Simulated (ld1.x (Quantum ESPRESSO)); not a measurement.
# Beryllium: generating and testing a PAW potential

Aim: build the potential from the settings below, then test how well it stands in for the atom: other configurations, scattering, ghost states and the plane-wave cutoff that it needs.

The numbers are computed with ld1.x (Quantum ESPRESSO) 7.5 (PBE, scalar-relativistic, spin-unpolarised reference atom).

## Step 1: The atom and the settings

The settings as typed:

```
element                 : beryllium (Be, Z = 4)
type                    : PAW
frozen core             : [He]
valence charge          : 2
reference configuration : 2s2 2p0
partial waves           : 2s (bound): rcut 1.20, rcutus 1.65 bohr; 2s channel at 2.5 Ry: rcut 1.20, rcutus 1.65 bohr; 2p (bound, empty): rcut 2.60, rcutus 3.30 bohr; 2p channel at 1.05 Ry: rcut 2.60, rcutus 3.30 bohr; 3d channel at 0.45 Ry: rcut 2.05, rcutus 2.40 bohr
local potential         : all-electron potential smoothed inside 2.20 bohr (lloc = -1)
core correction         : a·sin(br)/r model core inside 1.54 bohr
augmentation charge     : PSQ, inside the norm-conserving radii
```

The outer shells as boxes (Hund's rule for the drawing; the calculation is spin-unpolarised):

```
[He] core
2s [↑↓]
2p [  ][  ][  ]
```

An earlier all-electron run gives the scale for the radii.

All-electron outer shells of the reference configuration (PBE, scalar-relativistic, ld1.x):

```
shell  level (eV)  outermost node (bohr)  outermost maximum (bohr)
   1s     -106.21                      –                      0.27
   2s       -5.61                   0.59                      2.04
   2p       -2.02                      –                      2.28
```

## Step 2: Generation

Be.in

```
 &input
   title='Be', zed=4., rel=1, dft='PBE', iswitch=3,
   config='[He] 2s2 2p0 3d-2',
   nld=3, rlderiv=3.60, eminld=-2.0, emaxld=5.0, deld=0.02
 /
 &inputp
   pseudotype=3, lpaw=.true., tm=.true., lloc=-1, rcloc=2.20,
   nlcc=.true., rcore=1.54,
   which_augfun='PSQ', rmatch_augfun_nc=.true.,
   file_pseudopw='Be.UPF', file_wfcaegen='ae.wfc', file_wfcncgen='nc.wfc', file_beta='beta', file_chi='chi', file_wfcusgen='us.wfc'
 /
5
2S  1  0   2.00   0.00  1.20  1.65  0.0
2S  1  0   0.00   2.50  1.20  1.65  0.0
2P  2  1   0.00   0.00  2.60  3.30  0.0
2P  2  1   0.00   1.05  2.60  3.30  0.0
3D  3  2  -2.00   0.45  2.05  2.40  0.0
 &test
   configts(1)='2s2 2p0'
 /
```

Launch:

```console
$ ld1.x < Be.in > Be.out
```

The output, Be.out (without the banner and most projector matrices):

```text
     Program LD1 v.7.5

     !!!!!!!!!!!!!!!!!!! WARNING !!!!!!!!!!!!!!!!!!!!!!!
     Message from routine ld1_readin:
     US requires at least two energies per channel 3D
     !!!!!!!!!!!!!!!!!!!!!!!!!!!!!!!!!!!!!!!!!!!!!!!!!!!
     --------------------------- All-electron run ----------------------------

     Be
     scalar relativistic calculation

     atomic number is  4.00
     dft =PBE   lsd =0 sic =0 latt =0  beta=0.20 tr2=1.0E-14
     Exchange-correlation= PBE
                           (   1   4   3   4   0   0   0)
     mesh =1041 r(mesh) = 100.85720 a.u. xmin = -7.00 dx = 0.01250
     1 Ry =  13.60569312 eV, c = 137.03599908

     n l     nl                  e(Ry)          e(Ha)          e(eV)
     1 0     1S 1( 2.00)        -7.8065        -3.9033      -106.2130
     2 0     2S 1( 2.00)        -0.4123        -0.2062        -5.6098
     2 1     2P 1( 0.00)        -0.1484        -0.0742        -2.0185

     final scf error:  5.8E-15 reached in  21 iterations

     Etot =     -29.265949 Ry,     -14.632974 Ha,    -398.183518 eV

     Ekin =      29.133169 Ry,      14.566584 Ha,     396.376955 eV
     Encl =     -67.300390 Ry,     -33.650195 Ha,    -915.668457 eV
     Eh   =      14.340977 Ry,       7.170488 Ha,     195.118930 eV
     Exc  =      -5.439704 Ry,      -2.719852 Ha,     -74.010946 eV

     normalization and overlap integrals

     s(1S/1S) =  1.000000  <r> =   0.4208  <r2> =    0.2416  r(max) =   0.2661
     s(2S/2S) =  1.000000  <r> =   2.6034  <r2> =    8.1460  r(max) =   2.0415
     s(2P/2P) =  1.000000  <r> =   3.2186  <r2> =   13.2412  r(max) =   2.2846

     ------------------------ End of All-electron run ------------------------

     --------------------- Generating PAW atomic setup --------------------

      Generating local potential from pseudized AE potential:
      Matching radius rcloc =   2.2000

      Local pseudo, rcloc= 2.201 Estimated cut-off energy=     4.87 Ry

      Computing core charge for nlcc:

       r > 1.55 : true rho core
       r < 1.55 : rho core = a sin(br)/r    a=   0.04  b=   1.82

      Integrated core pseudo-charge :   0.04
      Wfc-us  2S rcutus= 1.630  Estimated cut-off energy=    15.88 Ry
      Wfc-us  2S rcutus= 1.630  Estimated cut-off energy=    21.62 Ry
      Wfc-us  2P rcutus= 3.283  Estimated cut-off energy=     7.19 Ry
      Wfc-us  2P rcutus= 3.283  Estimated cut-off energy=    15.16 Ry
      Wfc-us  3D rcutus= 2.372  Estimated cut-off energy=    18.49 Ry

     Required augmentation: PSQ   radius:    3.300000

     Q pseudized with Bessel functions
     Expected ecutrho=     165.2446 due to l1=  0   l2=  2

     Estimated PAW energy =   -6.543982 Ryd

     The PAW screened D coefficients
     0.20155     0.31230     0.00000     0.00000     0.00000
     0.31230     0.47399     0.00000     0.00000     0.00000
     0.00000     0.00000    -0.07573    -0.01834     0.00000
     0.00000     0.00000    -0.01834    -0.50794     0.00000
     0.00000     0.00000     0.00000     0.00000    -0.00933

     The PAW descreened D coefficients (US)
     0.23626     0.33568     0.00000     0.00000     0.00000
     0.33568     0.46929     0.00000     0.00000     0.00000
     0.00000     0.00000     0.16961    -0.01534     0.00000
     0.00000     0.00000    -0.01534     2.65861     0.00000
     0.00000     0.00000     0.00000     0.00000    -0.00975

     ------------------- End of pseudopotential generation -------------------

     [... the all-electron block is printed once more ...]


     Computing logarithmic derivative in   3.60555
     Computing logarithmic derivative in   3.60555
     Computing the partial wave expansion
     R is outside the sphere for l=    0 j= 0.00
     R is outside the sphere for l=    0 j= 0.00
     R is outside the sphere for l=    1 j= 0.00
     R is outside the sphere for l=    1 j= 0.00
     R is outside the sphere for l=    2 j= 0.00

     ---------------------- Testing the pseudopotential ----------------------

     Be
     scalar relativistic calculation

     atomic number is  4.00   valence charge is  2.00
     dft = SLA  PW   PBX  PBC   lsd =0 sic =0 latt =0  beta=0.20 tr2=1.0E-14
     mesh =1041 r(mesh) = 100.85720 xmin = -7.00 dx = 0.01250

     n l     nl             e AE (Ry)        e PS (Ry)    De AE-PS (Ry)
     1 0     2S   1( 2.00)       -0.41231       -0.41231        0.00000
     2 1     2P   1( 0.00)       -0.14836       -0.14836        0.00000

     eps = 2.3E-16  iter =  3

     Etot =     -29.265949 Ry,     -14.632974 Ha,    -398.183518 eV
     Etotps =    -6.543984 Ry,      -3.271992 Ha,     -89.035441 eV

     Ekin =       2.257347 Ry,       1.128674 Ha,      30.712777 eV
     Encl =      -4.758825 Ry,      -2.379412 Ha,     -64.747107 eV
     Ehrt =       1.397197 Ry,       0.698598 Ha,      19.009833 eV
     Ecxc =      -5.439704 Ry,      -2.719852 Ha,     -74.010944 eV
     (Ecc =      -0.011893 Ry,      -0.005947 Ha,      -0.161813 eV)

     ---------------------- End of pseudopotential test ----------------------
```

It took 0.82 s on 1 thread of Neoverse-V2, shared host. This counts the later configuration tests of the new file too.

All-electron and pseudo partial waves u(r) = r·R(r), from the program's wave files:

```
r (bohr)   2p AE   2p PS    2s AE   2s PS
   0.165  0.0303  0.0075  -0.2440  0.0494
   0.330  0.0922  0.0294  -0.2152  0.1022
   0.495  0.1621  0.0644  -0.0894  0.1609
   0.660  0.2302  0.1101   0.0600  0.2263
   0.825  0.2922  0.1638   0.2022  0.2973
   0.990  0.3463  0.2220   0.3248  0.3712
   1.155  0.3929  0.2815   0.4249  0.4434
   1.320  0.4334  0.3389   0.5042  0.5090
   1.485  0.4666  0.3915   0.5629  0.5633
   1.650  0.4924  0.4369   0.6029  0.6029
   1.815  0.5113  0.4735   0.6267  0.6267
   1.980  0.5238  0.5007   0.6367  0.6367
   2.145  0.5306  0.5185   0.6355  0.6355
   2.310  0.5324  0.5275   0.6254  0.6254
   2.475  0.5299  0.5290   0.6083  0.6083
   2.640  0.5238  0.5244   0.5860  0.5860
   2.805  0.5148  0.5155   0.5600  0.5600
   2.970  0.5033  0.5037   0.5316  0.5316
   3.135  0.4899  0.4900   0.5016  0.5016
   3.300  0.4752  0.4752   0.4711  0.4711
   3.465  0.4594  0.4594   0.4406  0.4406
   3.630  0.4430  0.4430   0.4105  0.4105
   3.795  0.4261  0.4261   0.3814  0.3814
   3.960  0.4091  0.4091   0.3534  0.3534
   4.125  0.3921  0.3921   0.3267  0.3267
   4.290  0.3752  0.3752   0.3014  0.3014
```

## Step 3: Transferability test

Be.test.in

```
 &input
   title='Be', zed=4., rel=1, dft='PBE', iswitch=2,
   config='[He] 2s2 2p0 3d-2'
 /
 &test
   file_pseudo='Be.UPF', nconf=6,
   configts(1)='2s2 2p0',
   configts(2)='2s1 2p0',
   configts(3)='2s1.5 2p0',
   configts(4)='2s1 2p1',
   configts(5)='2s0 2p2',
   configts(6)='2s0 2p1'
 /
```

Launch:

```console
$ ld1.x < Be.test.in > Be.test.out
```

Be.test.out, the pseudopotential blocks:

```text
     ---------------------- Testing the pseudopotential ----------------------

     Be
     scalar relativistic calculation

     atomic number is  4.00   valence charge is  2.00
     dft =SLA  PW   PBX  PBC   lsd =0 sic =0 latt =0  beta=0.20 tr2=1.0E-14
     mesh =1041 r(mesh) = 100.85720 xmin = -7.00 dx = 0.01250

     n l     nl             e AE (Ry)        e PS (Ry)    De AE-PS (Ry)
     1 0     2S   1( 2.00)       -0.41231       -0.41231        0.00000
     2 1     2P   1( 0.00)       -0.14836       -0.14836        0.00000

     eps = 2.3E-16  iter =  3

     Etot =     -29.265949 Ry,     -14.632974 Ha,    -398.183519 eV
     Etotps =    -6.543984 Ry,      -3.271992 Ha,     -89.035441 eV

     Ekin =       2.257347 Ry,       1.128674 Ha,      30.712777 eV
     Encl =      -4.758825 Ry,      -2.379412 Ha,     -64.747107 eV
     Ehrt =       1.397197 Ry,       0.698598 Ha,      19.009833 eV
     Ecxc =      -5.439704 Ry,      -2.719852 Ha,     -74.010944 eV
     (Ecc =      -0.011893 Ry,      -0.005947 Ha,      -0.161813 eV)

     ---------------------- End of pseudopotential test ----------------------

     ---------------------- Testing the pseudopotential ----------------------

     Be
     [...]
     n l     nl             e AE (Ry)        e PS (Ry)    De AE-PS (Ry)
     1 0     2S   1( 1.00)       -1.00697       -1.00709        0.00012
     2 1     2P   1( 0.00)       -0.71855       -0.71861        0.00006

     eps = 7.0E-15  iter = 11

     Etot =     -28.563987 Ry,     -14.281994 Ha,    -388.632847 eV
     Etotps =    -5.841972 Ry,      -2.920986 Ha,     -79.484074 eV
     dEtot_ae =       0.701961 Ry
     dEtot_ps =       0.702012 Ry,   Delta E=      -0.000051 Ry

     [...]
     ---------------------- End of pseudopotential test ----------------------

     ---------------------- Testing the pseudopotential ----------------------

     Be
     [...]
     n l     nl             e AE (Ry)        e PS (Ry)    De AE-PS (Ry)
     1 0     2S   1( 1.50)       -0.69809       -0.69813        0.00004
     2 1     2P   1( 0.00)       -0.41669       -0.41674        0.00005

     eps = 8.2E-15  iter =  6

     Etot =     -28.989532 Ry,     -14.494766 Ha,    -394.422676 eV
     Etotps =    -6.267557 Ry,      -3.133779 Ha,     -85.274463 eV
     dEtot_ae =       0.276417 Ry
     dEtot_ps =       0.276427 Ry,   Delta E=      -0.000010 Ry

     [...]
     ---------------------- End of pseudopotential test ----------------------

     ---------------------- Testing the pseudopotential ----------------------

     Be
     [...]
     n l     nl             e AE (Ry)        e PS (Ry)    De AE-PS (Ry)
     1 0     2S   1( 1.00)       -0.45311       -0.45319        0.00008
     2 1     2P   1( 1.00)       -0.18631       -0.18641        0.00009

     eps = 4.6E-16  iter =  9

     Etot =     -29.000445 Ry,     -14.500222 Ha,    -394.571149 eV
     Etotps =    -6.278519 Ry,      -3.139260 Ha,     -85.423607 eV
     dEtot_ae =       0.265504 Ry
     dEtot_ps =       0.265465 Ry,   Delta E=       0.000039 Ry

     [...]
     ---------------------- End of pseudopotential test ----------------------

     ---------------------- Testing the pseudopotential ----------------------

     Be
     [...]
     n l     nl             e AE (Ry)        e PS (Ry)    De AE-PS (Ry)
     1 0     2S   1( 0.00)       -0.48384       -0.48480        0.00097
     2 1     2P   1( 2.00)       -0.21601       -0.21599       -0.00002

     eps = 1.6E-16  iter = 12

     Etot =     -28.732990 Ry,     -14.366495 Ha,    -390.932239 eV
     Etotps =    -6.010841 Ry,      -3.005421 Ha,     -81.781662 eV
     dEtot_ae =       0.532959 Ry
     dEtot_ps =       0.533143 Ry,   Delta E=      -0.000184 Ry

     [...]
     ---------------------- End of pseudopotential test ----------------------

     ---------------------- Testing the pseudopotential ----------------------

     Be
     [...]
     n l     nl             e AE (Ry)        e PS (Ry)    De AE-PS (Ry)
     1 0     2S   1( 0.00)       -1.01051       -1.01408        0.00357
     2 1     2P   1( 1.00)       -0.72432       -0.72512        0.00080

     eps = 8.0E-15  iter = 16

     Etot =     -28.276661 Ry,     -14.138331 Ha,    -384.723579 eV
     Etotps =    -5.554484 Ry,      -2.777242 Ha,     -75.572603 eV
     dEtot_ae =       0.989287 Ry
     dEtot_ps =       0.989500 Ry,   Delta E=      -0.000213 Ry

     [...]
     ---------------------- End of pseudopotential test ----------------------
```

Excitation and ionisation energies from 2s2 2p0, with the error of the potential.

| valence configuration | charge | ΔE all-electron (eV) | error AE − PS (meV) |
| --- | --- | --- | --- |
| 2s1 2p0 | +1 | 9.551 | -0.7 |
| 2s1.5 2p0 | +0.5 | 3.761 | -0.1 |
| 2s1 2p1 | 0 | 3.612 | +0.5 |
| 2s0 2p2 | 0 | 7.251 | -2.5 |
| 2s0 2p1 | +1 | 13.460 | -2.9 |

## Step 4: Scattering by logarithmic derivatives

Taken from the files of the generation run. The phase is arctan(r·u′/u) with u = r·R, unwrapped, with energies in Ry. A pole is an energy at which the radial function vanishes at the test radius. The pseudo phase is shifted by a multiple of π to meet the all-electron one at the reference energy. Levels narrower than the energy grid can be missing from the poles. The last column is the largest difference on the grid between −1 and +1 Ry.

| channel | radius (bohr) | reference (Ry) | poles AE | poles PS | window around the reference with phases within 0.05 rad (Ry) | largest difference near zero (rad) |
| --- | --- | --- | --- | --- | --- | --- |
| s | 3.61 | -0.41 | -0.11, 2.87 | -0.11, 2.87 | below 4.9 | 0.000 |
| p | 3.61 | -0.15 | 0.20, 2.67 | 0.20, 2.26 | below 1.4 | 0.005 |
| d | 3.61 | 0.45 | 1.63 | 1.64 | below 2.7 | 0.001 |

Phases (rad) along the scan:

```
E (Ry)    p AE    p PS    d AE    d PS
 -2.00   1.364   1.361   1.384   1.384
 -1.52   1.328   1.325   1.360   1.360
 -1.04   1.261   1.257   1.325   1.325
 -0.56   1.061   1.056   1.264   1.264
 -0.08  -1.060  -1.061   1.129   1.129
  0.40  -1.699  -1.704   0.579   0.579
  0.88  -2.025  -2.027  -1.096  -1.095
  1.36  -3.686  -3.733  -1.483  -1.482
  1.84  -4.487  -4.543  -1.624  -1.621
  2.32  -4.648  -4.732  -1.751  -1.739
  2.80  -4.732  -4.906  -2.047  -1.967
  3.28  -4.804  -5.525  -3.828  -3.280
  3.76  -4.910  -7.335  -4.477  -4.374
  4.24  -5.244  -7.632  -4.613  -4.562
  4.72  -7.157  -7.724  -4.678  -4.638
```

## Step 5: Cutoff and ghost test in a Bessel basis

A separate test, outside the generator: the pseudo-atom's Hamiltonian at the reference potential is diagonalised in spherical Bessel functions j_l(qr) that vanish at 20 bohr, with q² up to the cutoff.

All-electron valence levels (Ry): 2s -0.4123, 2p -0.1484. The lowest levels of each channel (Ry) by cutoff; the last column sums, over occupied levels, occupation times the distance from the level at 400 Ry. A positive value at high cutoff is not a bound level.

```
cutoff (Ry)     s #1     p #1    d #1    f #1  Σ f·Δε (mRy)
          8  -0.4088  -0.1483  0.0653  0.1138           7.0
         10  -0.4109  -0.1483  0.0653  0.1138           2.9
         12  -0.4119  -0.1484  0.0653  0.1138           0.9
         15  -0.4122  -0.1484  0.0653  0.1138           0.2
         18  -0.4123  -0.1484  0.0653  0.1138           0.1
        400  -0.4123  -0.1484  0.0653  0.1138           0.0
```

The sum stays within 10 mRy from 8 Ry and within 1 mRy from 12 Ry. The sum leaves out empty levels, which can need more. Ghost test: no level below the all-electron spectrum of its channel (s, p, d, f tested).

## Step 6: Summary of results

| quantity | value |
| --- | --- |
| cutoffs for 10 and 1 mRy, occupied levels | 8 Ry and 12 Ry |
| bound ghosts | none found |
| largest test error (AE − PS) | -2.9 meV, for 2s0 2p1 |
| largest phase difference near zero energy, channels read | 0.005 rad |
| lowest eigenvalue of the overlap (Bessel basis) | 0.378 (p) |
| density cutoff estimated by the generator | 165 Ry |

**Reading.** By total energies transferability is very good: the largest error is 2.9 meV on 13.5 eV, for 2s0 2p1. By its cutoff, 8 Ry for the looser tolerance, it is soft on the atom at that tolerance. It is free of bound ghosts as far as tested. Near zero energy the phases of the channels with partial waves agree within 0.005 rad. All of this concerns the isolated atom, not yet a solid.
